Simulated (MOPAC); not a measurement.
# PM7 run of SnH3SCl (SMILES [SH][SnH2][Cl])

Aim: the vertical ionisation energy of SnH3SCl at PM7, from 2 runs. 

The results are computed with MOPAC 23.2.5.

13 further runs of the same task are left out: 1 that didn't finish, 12 set aside as unsound or not needed.

### 1 Starting point

The species is SnH3SCl (6 atoms), meant as a singlet with charge 0. SMILES: `[SH][SnH2][Cl]`. The shape was relaxed beforehand at PM7. This is one conformer, not always the lowest.

Bond lengths: S1–Sn2 2.434 Å, Sn2–Cl3 2.357 Å, S1–H4 1.344 Å, Sn2–H5 1.709 Å, Sn2–H6 1.708 Å. Angles: S1–Sn2–Cl3 107.4°, S1–Sn2–H5 110.8°, S1–Sn2–H6 108.1°, Cl3–Sn2–H5 107.5°, Cl3–Sn2–H6 109.6°, Sn2–S1–H4 105.2°, H5–Sn2–H6 113.3°.

### 2 The harmonic vibrations at PM7

clh3ssn.mop reads:

```
PM7 FORCE THERMO(298,398,100) AUX(PRECISION=6) T=10M THREADS=1
ClH3SSn

S -1.226156 1 -1.479303 1 -0.083311 1
Sn 0.480598 1 0.213168 1 0.300713 1
Cl -0.551422 1 2.319729 1 0.072502 1
H -1.542550 1 -1.371845 1 -1.385296 1
H 1.711267 1 0.113863 1 -0.881043 1
H 1.059351 1 0.028602 1 1.897206 1
```

Launch:

```sh
$ mopac clh3ssn.mop
```

clh3ssn.out:

```text
MOPAC v23.2.5
PM7 CALCULATION RESULTS
[...]
           Empirical Formula: H3 S Sn Cl  =     6 atoms
      MOLECULAR POINT GROUP   :   C1
[...]
 DIPOLE           X         Y         Z       TOTAL
 POINT-CHG.     3.067    -4.976    -1.125     5.953
 HYBRID        -1.261     1.451    -0.135     1.927
 SUM            1.806    -3.525    -1.259     4.156
          GRADIENT NORM =   0.04294
[...]
          ZERO POINT ENERGY      15.768 KCAL/MOL
[...]
 FREQUENCY            88.19         S 1 -- Sn2         +36.5% (147.0%)      2.6%
[...]
 FREQUENCY           120.10         S 1 -- H 4         +53.9% ( 92.6%)      0.1%
[...]
 FREQUENCY           771.82         Sn2 -- H 6         +50.4% ( 56.0%)      0.2%
[...]
 FREQUENCY          2278.91         Sn2 -- H 5         +99.4% ( 99.7%)    100.0%
[...]
 FREQUENCY          2283.93         Sn2 -- H 6         +99.3% ( 99.7%)    100.0%
[...]
 FREQUENCY          2521.77         S 1 -- H 4         +99.9% (100.0%)    100.0%
[...]
   TEMP. (K)   PARTITION FUNCTION   H.O.F.    ENTHALPY  HEAT CAPACITY ENTROPY
                                   KCAL/MOL   CAL/MOLE    CAL/K/MOL  CAL/K/MOL
 298.00  VIB.     0.1330D+02                  1879.1981    12.1845    11.4483
         ROT.     0.2283D+06                   888.2803     2.9808    27.4998
         INT.     0.3036D+07                  2767.4784    15.1653    38.9481
         TRA.     0.2517D+28                  1480.4672     4.9680    41.6169
         TOT.                      -28.731    4247.9456    20.1333    80.5650
 298.00  VIB.     0.1330D+02                  1879.1981    12.1845    11.4483
         ROT.     0.2283D+06                   888.2803     2.9808    27.4998
[...]
           FORCE CONSTANT IN CARTESIAN COORDINATES (Millidynes/A)
    ATOM   CHEMICAL       X               Y               Z
   NUMBER   SYMBOL  FORCE CONSTANT  FORCE CONSTANT  FORCE CONSTANT
      1       S        2.785060        0.602610        3.187992
      2      Sn        3.813345        3.940371        4.807674
      3      Cl        0.298385        2.242091        0.096838
      4       H        0.506538        0.485920        2.933669
      5       H        0.566265        0.732189        2.160605
      6       H        0.483413        0.788001        2.198935
[...]
 * JOB ENDED NORMALLY *
[...]
```

Run time: 11 s. Hardware: 1 thread of Arm Neoverse V1, shared host.

### 3 The doublet cation: the energy at PM7

input.mop reads:

```
PM7 UHF CHARGE=1 DOUBLET 1SCF DISP AUX(PRECISION=6) T=10M THREADS=1


S     -1.226156 +1    -1.479303 +1    -0.083311 +1
Sn     0.480598 +1     0.213168 +1     0.300713 +1
Cl    -0.551422 +1     2.319729 +1     0.072502 +1
H     -1.542550 +1    -1.371845 +1    -1.385296 +1
H      1.711267 +1     0.113863 +1    -0.881043 +1
H      1.059351 +1     0.028602 +1     1.897206 +1
```

Launch:

```sh
$ mopac input.mop
```

input.out:

```text
MOPAC v23.2.5
PM7 CALCULATION RESULTS
[...]
           Empirical Formula: H3 S Sn Cl  =     6 atoms
      MOLECULAR POINT GROUP   :   C1
[...]
     SCF FIELD WAS ACHIEVED
[...]
                              SUM =        181.34714 KCAL/MOL = FINAL HEAT OF FORMATION
          TOTAL ENERGY            =       -565.78325 EV
          ELECTRONIC ENERGY       =      -1227.30101 EV
          CORE-CORE REPULSION     =        661.51776 EV
          COSMO AREA              =        128.84 SQUARE ANGSTROMS
          COSMO VOLUME            =        120.88 CUBIC ANGSTROMS
          IONIZATION POTENTIAL    =         14.937797 EV
          ALPHA SOMO LUMO (EV)    =        -14.950 -7.668
          BETA  SOMO LUMO (EV)    =        -14.938 -8.872
          NO. OF ALPHA ELECTRONS  =         10
          NO. OF BETA  ELECTRONS  =          9
          MOLECULAR WEIGHT        =        189.2267         POINT GROUP:  C1
[...]
                             CARTESIAN COORDINATES
   1    S       -1.226156000    -1.479303000    -0.083311000
   2   Sn        0.480598000     0.213168000     0.300713000
   3   Cl       -0.551422000     2.319729000     0.072502000
   4    H       -1.542550000    -1.371845000    -1.385296000
   5    H        1.711267000     0.113863000    -0.881043000
   6    H        1.059351000     0.028602000     1.897206000
           Empirical Formula: H3 S Sn Cl  =     6 atoms
      MOLECULAR POINT GROUP   :   C1
[...]
              NET ATOMIC CHARGES AND DIPOLE CONTRIBUTIONS
  ATOM NO.   TYPE          CHARGE      No. of ELECS.   s-Pop       p-Pop       d-Pop
    1          S           0.193107        5.8069     1.86755     3.78626     0.15308
    2         Sn           1.110172        2.8898     0.86283     2.02699
    3         Cl          -0.438055        7.4381     1.99092     5.44534     0.00179
    4          H           0.176324        0.8237     0.82368
    5          H          -0.020060        1.0201     1.02006
    6          H          -0.021488        1.0215     1.02149
 DIPOLE           X         Y         Z       TOTAL
 POINT-CHG.     1.020    -7.787    -0.804     7.894
 HYBRID        -1.913     0.057    -0.661     2.025
 SUM           -0.893    -7.730    -1.466     7.918
[...]
                    (S**2)  =    0.778967
[...]
 * JOB ENDED NORMALLY *
[...]
```

Wall time 0.53 s (1 thread of Arm Neoverse V1, shared host).

### 4 Outcome

Level: PM7.

| quantity | value |
| --- | --- |
| run 2, PM7: heat of formation | -28.7 kcal/mol |
| run 2, PM7: lowest harmonic wavenumber | 88 cm⁻¹ |
| run 2, PM7: highest harmonic wavenumber | 2522 cm⁻¹ |
| run 2, PM7: zero-point energy | 66.0 kJ/mol |
| doublet cation: total energy | -20.79215 Eh |
| doublet cation: HOMO energy (over α and β) | -14.94 eV |
| doublet cation: LUMO energy (over α and β) | -8.87 eV |
| doublet cation: dispersion energy | -1.29 kJ/mol |
| doublet cation: heat of formation | 181.3 kcal/mol |
| doublet cation: ⟨S²⟩ | 0.779 |
| vertical ionisation energy (to the doublet cation) | 9.110 eV |

**Reading.** The vertical ionisation energy comes to 9.11 eV (210 kcal/mol). All 12 modes (run 2, PM7) are real, so the shape is a minimum at this level.
